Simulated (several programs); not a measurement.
# Many methods on one cell: ZnSiP2 (ordering on wurtzite)

ZnSiP2 as one 4-atom ordering (P3m1) on the wurtzite lattice, relaxed with r2SCAN in the unnamed code, was computed with several methods. The symmetry is P3m1 (No. 156, trigonal); a = 3.762 Å, c = 6.240 Å in the conventional setting, 19.12 Å³ an atom. Around Zn lie 4 P at 2.28–2.42 Å; around Si lie 4 P at 2.17–2.37 Å; around P lie 3 Si at 2.37 Å and 1 Zn at 2.42 Å; around P lie 1 Si at 2.17 Å and 3 Zn at 2.28 Å. Values at 0 K without nuclear motion; spin polarisation is off, and the phase may be a hypothetical one.

```yaml
crystal:
  lattice:
    - [3.76221, 0.00000, 0.00000]
    - [-1.88111, 3.25817, 0.00000]
    - [0.00000, 0.00000, 6.24010]
  atoms:
    - { symbol: Zn, position: [0.33333, 0.66667, 0.98367] }
    - { symbol: Si, position: [0.66667, 0.33333, 0.52281] }
    - { symbol: P, position: [0.33333, 0.66667, 0.37222] }
    - { symbol: P, position: [0.66667, 0.33333, 0.87130] }
```

Gaps and times are for a single point on this cell; volume and bulk modulus come from each method's own relaxation or energy curve at fixed shape, which is too stiff where a cell has free coordinates or axes. Times are rough, from shared hosts (Arm Neoverse V1), and each method has its own mesh and cell size. A double dagger marks a value from a curve with shape and coordinates held. A star marks a curve whose lowest point is an end point. PM6 (MOPAC), PM7 (MOPAC), GFN1-xTB (tblite), GFN2-xTB (tblite) treat a cluster of cells at its zone centre, which samples few k points: where these miss a band edge, the gap comes out too large for that reason alone. Gaps from k meshes are read at a limited set of points (mesh, symmetry points, PBE's band edges), so each method's own least gap may be somewhat smaller. xTB and the PM methods were fitted mostly to molecules, and can miss a solid's gap by electronvolts. Minimal bases can be far off for gaps. Times of the plane-wave ladder aren't listed, since it ran on unlike processors and cards. d marks a direct gap, i an indirect one (no mark: not told apart), a dash a value that wasn't computed or didn't pass its checks.

| method | kind | gap (eV) | own volume (Å³/atom) | bulk modulus (GPa) | atoms computed | processor time |
| --- | --- | --- | --- | --- | --- | --- |
| PBEsol | semilocal | – | 18.84 | – | 4 | – |
| light PBE (260 eV and a coarse mesh) | light plane-wave | overlap 0.27 | – | – | 4 | 2.2 s |
| GFN1-xTB (tblite) | tight binding | 1.44 | 20.64‡ | 79‡ | cluster | – |
| GFN2-xTB (tblite) | tight binding | 1.60 | – | – | cluster | – |
| PBE/SZV (CP2K) | small basis | 0 | – | – | 4 | – |
| PBE | semilocal | overlap 0.29 | 19.57 | 78‡ | 4 | – |
| PM7 (MOPAC) | semi-empirical | 2.39 | 16.84*‡ | 256*‡ | cluster | – |
| PM6 (MOPAC) | semi-empirical | 4.79 | – | – | cluster | – |
| LDA | semilocal | overlap 0.35 | 18.39 | – | 4 | – |
| PBE/DZVP (CP2K) | small basis | overlap 0.25 | 19.68‡ | 79‡ | 4 | – |
| r2SCAN | semilocal | overlap 0.16 | 19.12 | 90‡ | 4 | – |
| PBE/single zeta (GPAW) | small basis | overlap 0.20 | – | – | 4 | – |
| HSE06 | hybrid | 0.16 i | 19.35 | – | 4 | – |
| PBE0 | hybrid | 0.82 i | – | – | 4 | – |

HSE06 is only a yardstick of convenience, and nearness to it can be luck.

Volumes against r2SCAN's: PBEsol -1.5 %, PBE +2.3 %, LDA -3.8 %, HSE06 +1.2 %.

With PBE and r2SCAN the bands overlap or touch, or nearly. Semilocal functionals can close a real gap, so this doesn't show a metal; small gaps of other methods may in turn close between the points read or with spin-orbit coupling, and the solid may be a semimetal.
